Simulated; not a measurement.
# NiSn3: magnetic states, part 3 of 3

This session on NiSn3 sets out to relax the cell, then find which magnetic order is lowest.

DFT PBE, scalar-relativistic, plane waves, PAW for the base; runs at other levels say so in their headings and inputs. The steps go on from the part before. Steps at another level of theory say so in their titles or inputs.

## 5. Magnetic start: large parallel starting moments

Input file input.yaml:

```yaml
crystal:
  lattice:
    - [0.0, 3.5695189525, 3.5695189525]
    - [3.5695189525, 0.0, 3.5695189525]
    - [3.5695189525, 3.5695189525, 0.0]
  atoms:
    - { symbol: Sn, position: [0.25, 0.25, 0.25] }
    - { symbol: Sn, position: [0.75, 0.75, 0.75] }
    - { symbol: Sn, position: [0.5, 0.5, 0.5] }
    - { symbol: Ni, position: [0.0, 0.0, 0.0], spin: 2.5 }
basis:
  ecutwfc: 420
kpoints:
  mp_grid: { grid: [10, 10, 10] }
hamiltonian:
  xc: pbe
scf:
  occupations: { method: gaussian, width: 0.1 }
  lower_state_search: "off"
output:
  forces: true
  stress: true
  eigenvalues: true
  populations: true
  write_density: true
  write_potential: true
  elf: true
  volumetric_format: npy
magnetization:
  spin_polarized: true
```

Command:

```console
dft run input.yaml --threads 1 --pin off --max-ram 2560MiB --backend cpu --events-out ev --progress --plain --runs-dir out
```

Output, shortened:

```text
Warning: RAYON_NUM_THREADS=1 ignored (pool sized by the plan → 1); use --threads N
[...]
Pseudopotentials: kind: paw
Pseudopotential: Sn, paw, valence charge 14, recommended cutoff 420 eV (normal), Sn.paw
Pseudopotential: Ni, paw, valence charge 18, recommended cutoff 420 eV (normal), Ni.paw
Functional definition: PBE
[...]
Crystal: 4 atoms, lattice volume = 90.962 Å³
Basis set: ecut = 420 eV, 1807 PW (Γ), exchange–correlation on 72×72×72 points (8 copies of the dense FFT grid, shifted against one another)
[...]
WARN: the starting moments were not kept: the SCF closed with an absolute magnetisation of 7.1e-6 μB, where they sum to 2.5 μB in size (1 site). That is at most 0.1 of that sum. Measured as dr2_m measures the in/out step, that magnetisation stands 7.7e-11 eV from none, at or under the [...]
  atom   2  Sn    -0.00000000    -0.00000000    -0.00000000
  atom   3  Sn     0.00000000    -0.00000000    -0.00000000
  atom   4  Ni    -0.00000000     0.00000000    -0.00000000
[...]
--- Stress (GPa, compression-positive) ---
       -0.006509      -0.000000       0.000000
       -0.000000      -0.006509      -0.000000
        0.000000       0.000000      -0.006509
  P = ⅓ Tr σ = -0.0065 GPa (-0.065 kbar)
--- Band table (eV; the first three rows and the last of 94) ---
[...]
--- Löwdin populations: 4 sites ---
  site symbol       q [e]    m [muB]
     0     Sn     14.0538    -0.0000
     1     Sn     14.0538    -0.0000
     2     Sn     13.9928     0.0000
     3     Ni     17.6139     0.0000
  spilling = 0.004763 (of n_electrons = 60.000000)
```

Wall time 100 s (1 thread of Intel Xeon at 2.50GHz (Skylake/Cascade Lake), shared host); peak memory 0.54 GiB.

Per atom:

```
atom  Löwdin electrons
 Sn1             14.05
 Sn2             14.05
 Sn3             13.99
 Ni4             17.61
```

The Löwdin counts miss 0.29 of the 60 electrons, which the atomic orbitals do not span, so they are no charges.

The maps below are laid out on this run's own conventional cell (a, b, c = 7.139, 7.139, 7.139 Å).

Density in a lattice plane of the grid's cell (edges 7.14 and 7.14 Å, at 0.000 of the third edge), which holds Sn and Ni.

Ten even steps from ' ' (0.10 e/Å³) to '@' (61.03 e/Å³):
```
--..                    ..                    ..
                                                
                                                
                                                
                                                
                                                
                                                
                                                
..                    ..--..                    
::..                  ==@@==                  ..
..                    ..--..                    
                                                
                                                
                                                
                                                
                                                
                                                
                                                
--..                    ..                    ..
@@==                  ..::..                  ==
```
Columns run along the first of these edges and rows up along the second, over one cell in 24 and 20 even steps from the bottom left corner. Atoms in the plane (fractional): Sn at (0.00, 0.50), Sn at (0.50, 0.00), Ni at (0.00, 0.00), Ni at (0.50, 0.50).

ELF in the same plane.

Values, 12 rows by 12 columns:
```
0.32 0.19 0.18 0.21 0.33 0.32 0.15 0.32 0.34 0.21 0.18 0.19
0.15 0.18 0.22 0.20 0.25 0.33 0.32 0.34 0.25 0.20 0.22 0.18
0.20 0.21 0.20 0.19 0.20 0.21 0.20 0.21 0.20 0.19 0.20 0.21
0.32 0.33 0.25 0.20 0.22 0.18 0.15 0.18 0.22 0.20 0.25 0.34
0.15 0.32 0.33 0.21 0.18 0.19 0.32 0.19 0.18 0.21 0.34 0.32
0.00 0.15 0.32 0.20 0.15 0.32 0.73 0.32 0.15 0.20 0.32 0.15
0.15 0.32 0.34 0.21 0.18 0.19 0.32 0.19 0.18 0.21 0.33 0.32
0.32 0.34 0.25 0.20 0.22 0.18 0.15 0.18 0.22 0.20 0.25 0.33
0.20 0.21 0.20 0.19 0.20 0.21 0.20 0.21 0.20 0.19 0.20 0.21
0.15 0.18 0.22 0.20 0.25 0.34 0.32 0.33 0.25 0.20 0.22 0.18
0.32 0.19 0.18 0.21 0.34 0.32 0.15 0.32 0.33 0.21 0.18 0.19
0.73 0.32 0.15 0.20 0.32 0.15 0.00 0.15 0.32 0.20 0.15 0.32
```
Columns run along the first of these edges and rows up along the second, over one cell in 12 and 12 even steps from the bottom left corner. Atoms in the plane (fractional): Sn at (0.00, 0.50), Sn at (0.50, 0.00), Ni at (0.00, 0.00), Ni at (0.50, 0.50).

Both are smooth fields of the valence electrons: close to the nuclei they are not physical.

This run gives -5977.7929 eV/atom at zero smearing, pressure -0.01 GPa and no gap on the mesh. The moments have vanished. The log warns that the starting moments were lost.

## 6. Magnetic start: antiferromagnetic, doubled cell, propagation vector (0, 0, 1/2)

Input file input.yaml:

```yaml
crystal:
  lattice:
    - [0.0, 3.5695189525, 3.5695189525]
    - [3.5695189525, 0.0, 3.5695189525]
    - [7.1390379051, 7.1390379051, 0.0]
  atoms:
    - { symbol: Sn, position: [0.25, 0.25, 0.125] }
    - { symbol: Sn, position: [0.75, 0.75, 0.375] }
    - { symbol: Sn, position: [0.5, 0.5, 0.25] }
    - { symbol: Ni, position: [0.0, 1.0, 1.0], spin: 1.0 }
    - { symbol: Sn, position: [0.25, 0.25, 0.625] }
    - { symbol: Sn, position: [0.75, 0.75, 0.875] }
    - { symbol: Sn, position: [0.5, 0.5, 0.75] }
    - { symbol: Ni, position: [0.0, 1.0, 0.5], spin: -1.0 }
basis:
  ecutwfc: 420
kpoints:
  mp_grid: { grid: [10, 10, 5] }
hamiltonian:
  xc: pbe
scf:
  occupations: { method: gaussian, width: 0.1 }
  lower_state_search: "off"
output:
  forces: true
  stress: true
  eigenvalues: true
  populations: true
magnetization:
  spin_polarized: true
```

Command:

```console
dft run input.yaml --threads 1 --pin off --max-ram 2560MiB --backend cpu --events-out ev --progress --plain --runs-dir out
```

Output, shortened:

```text
Warning: RAYON_NUM_THREADS=1 ignored (pool sized by the plan → 1); use --threads N
[...]
[... 4 set-up lines as earlier in the session ...]
[...]
Crystal: 8 atoms, lattice volume = 181.924 Å³
Basis set: ecut = 420 eV, 3579 PW (Γ), exchange–correlation on 72×72×144 points (8 copies of the dense FFT grid, shifted against one another)
[...]
WARN: the starting moments were not kept: the SCF closed with an absolute magnetisation of 1.8e-5 μB, where they sum to 2 μB in size (2 sites). That is at most 0.1 of that sum. Measured as dr2_m measures the in/out step, that magnetisation stands 1.3e-10 eV from none, at or under the [...]
--- Stress (GPa, compression-positive) ---
       -0.006432       0.000000      -0.000000
        0.000000      -0.006432      -0.000000
       -0.000000      -0.000000      -0.006432
  P = ⅓ Tr σ = -0.0064 GPa (-0.064 kbar)
--- Band table (eV; the first three rows and the last of 116) ---
[...]
--- Löwdin populations: 8 sites ---
  site symbol       q [e]    m [muB]
     0     Sn     14.0537     0.0000
     1     Sn     14.0537    -0.0000
     2     Sn     13.9928     0.0000
     3     Ni     17.6139    -0.0000
     4     Sn     14.0537    -0.0000
     5     Sn     14.0537     0.0000
     6     Sn     13.9928     0.0000
     7     Ni     17.6139     0.0000
  spilling = 0.004763 (of n_electrons = 120.000000)
```

It took 3.3 min on 1 thread of Intel Xeon at 2.50GHz (Skylake/Cascade Lake), shared host; peak memory 1.1 GiB.

Result: -5977.7929 eV/atom at zero smearing, pressure -0.01 GPa and no gap on the mesh. The moments have vanished. The log warns that the starting moments were lost.

## 7. Which state is lowest

All runs keep the base geometry. A propagation vector, in units of the reciprocal vectors, doubles the cell. Energies are extrapolated to zero smearing. The moments by site are integrated in spheres around the atoms, sized by the neighbour distance.

```
                                                          start                    ends  energy above the lowest (meV/atom)  site moments (μB)  gap on the mesh (eV)  pressure (GPa)  CPU time
                                                        no spin  non-magnetic (imposed)                                0.00               none                 metal             0.0      70 s
                                large parallel starting moments            non-magnetic                                0.00     none over 0.05                 metal             0.0      72 s
antiferromagnetic, doubled cell, propagation vector (0, 0, 1/2)            non-magnetic                                0.00     none over 0.05                 metal             0.0     3 min
```

## 8. Magnetic start with r2SCAN: no spin polarisation

Input file input.yaml:

```yaml
crystal:
  lattice:
    - [0.0, 3.5695189525, 3.5695189525]
    - [3.5695189525, 0.0, 3.5695189525]
    - [3.5695189525, 3.5695189525, 0.0]
  atoms:
    - { symbol: Sn, position: [0.25, 0.25, 0.25] }
    - { symbol: Sn, position: [0.75, 0.75, 0.75] }
    - { symbol: Sn, position: [0.5, 0.5, 0.5] }
    - { symbol: Ni, position: [0.0, 0.0, 0.0] }
basis:
  ecutwfc: 500
kpoints:
  mp_grid: { grid: [10, 10, 10] }
hamiltonian:
  xc: r2scan
scf:
  occupations: { method: gaussian, width: 0.1 }
  lower_state_search: "off"
output:
  forces: true
  stress: true
  eigenvalues: true
```

Command:

```console
dft run input.yaml --threads 1 --pin off --max-ram 2560MiB --backend cpu --events-out ev --progress --plain --runs-dir out
```

Output, shortened:

```text
Warning: RAYON_NUM_THREADS=1 ignored (pool sized by the plan → 1); use --threads N
[...]
[... 1 set-up line as earlier in the session ...]
Pseudopotential: Sn, paw, valence charge 14, recommended cutoff 500 eV (meta_gga), Sn.paw
Pseudopotential: Ni, paw, valence charge 18, recommended cutoff 500 eV (meta_gga), Ni.paw
Functional definition: r2SCAN
[...]
Crystal: 4 atoms, lattice volume = 90.962 Å³
[...]
--- Forces (eV/Å), atoms counted from 1 ---
  atom   1  Sn     0.00000000    -0.00000000     0.00000000
  atom   2  Sn    -0.00000000     0.00000000    -0.00000000
  atom   3  Sn     0.00000000    -0.00000000    -0.00000000
  atom   4  Ni    -0.00000000     0.00000000     0.00000000
[...]
--- Stress (GPa, compression-positive) ---
       -1.868986       0.000000       0.000000
       -0.000000      -1.868986       0.000000
        0.000000      -0.000000      -1.868986
  P = ⅓ Tr σ = -1.8690 GPa (-18.690 kbar)
--- Band table (eV; the first three rows and the last of 47) ---
[...]
```

It took 50 s on 1 thread of Intel Xeon at 2.50GHz (Skylake/Cascade Lake), shared host; peak memory 0.76 GiB.

Read-out: -5989.8169 eV/atom at zero smearing, pressure -1.87 GPa and no gap on the mesh.

## 9. Magnetic start with r2SCAN: large parallel starting moments

Changes to input.yaml since step 8:

```diff
@@ -9,3 +9,3 @@
     - { symbol: Sn, position: [0.5, 0.5, 0.5] }
-    - { symbol: Ni, position: [0.0, 0.0, 0.0] }
+    - { symbol: Ni, position: [0.0, 0.0, 0.0], spin: 2.5 }
 basis:
@@ -23 +23,4 @@
   eigenvalues: true
+  populations: true
+magnetization:
+  spin_polarized: true
```

Command:

```console
dft run input.yaml --threads 1 --pin off --max-ram 2560MiB --backend cpu --events-out ev --progress --plain --runs-dir out
```

Output, shortened:

```text
Warning: RAYON_NUM_THREADS=1 ignored (pool sized by the plan → 1); use --threads N
[...]
[... 4 set-up lines as earlier in the session ...]
[...]
Crystal: 4 atoms, lattice volume = 90.962 Å³
Basis set: ecut = 500 eV, 2277 PW (Γ), exchange–correlation on 160×160×160 points (64 copies of the dense FFT grid, shifted against one another)
[...]
WARN: the starting moments were not kept: the SCF closed with an absolute magnetisation of 4.5e-5 μB, where they sum to 2.5 μB in size (1 site). That is at most 0.1 of that sum. Measured as dr2_m measures the in/out step, that magnetisation stands 3.3e-9 eV from none, at or under the [...]
  atom   3  Sn     0.00000000     0.00000000     0.00000000
  atom   4  Ni    -0.00000000     0.00000000    -0.00000000
[...]
--- Stress (GPa, compression-positive) ---
       -1.868930      -0.000000      -0.000000
       -0.000000      -1.868930       0.000000
       -0.000000      -0.000000      -1.868930
  P = ⅓ Tr σ = -1.8689 GPa (-18.689 kbar)
--- Band table (eV; the first three rows and the last of 94) ---
[...]
--- Löwdin populations: 4 sites ---
  site symbol       q [e]    m [muB]
     0     Sn     14.0593     0.0000
     1     Sn     14.0593     0.0000
     2     Sn     13.9917    -0.0000
     3     Ni     17.6048    -0.0000
  spilling = 0.004747 (of n_electrons = 60.000000)
```

Run time: 4 min. Hardware: 1 thread of Intel Xeon at 2.50GHz (Skylake/Cascade Lake), shared host; peak memory 0.88 GiB.

Read-out: -5989.8169 eV/atom at zero smearing, pressure -1.87 GPa and no gap on the mesh. The moments have vanished. The log warns that the starting moments were lost; that the state wasn't tested for a lower one.

## 10. The magnetic starts in order of energy with r2SCAN

All runs keep the base geometry. Energies are extrapolated to zero smearing. Site moments are spin moments in atom-centred spheres that scale with the neighbour distance.

```
                          start                    ends  energy above the lowest (meV/atom)  site moments (μB)  gap on the mesh (eV)  pressure (GPa)  CPU time
                        no spin  non-magnetic (imposed)                                0.00               none                 metal            -1.9      42 s
large parallel starting moments            non-magnetic                                0.00     none over 0.05                 metal            -1.9   3.8 min
```

## 11. Summary of results

What follows sums up all 3 parts. Changes of volume or cell count from the first structure of part 1.

```
                                                               quantity                                                                      value
                                            relaxed cell (conventional)  a = 7.139 Å, b = 7.139 Å, c = 7.139 Å, α = 90.00°, β = 90.00°, γ = 90.00°
                                                   space group (0.01 Å)                                                            Fm-3m (No. 225)
                                                                 volume                                                              22.74 Å³/atom
formation energy (elements from runs with the same settings, not shown)                                                              +0.30 eV/atom
                                                         magnetic state                                  non-magnetic from all starts in the table
                                             magnetic state with r2SCAN                                  non-magnetic from all starts in the table
```

In words: The cell grew by 18.2 % in volume on relaxing. No start in the table keeps a moment. No start in the table with r2SCAN keeps a moment. A spin-polarised run here lost its starting moments, which speaks against magnetism, though one start doesn't rule it out.
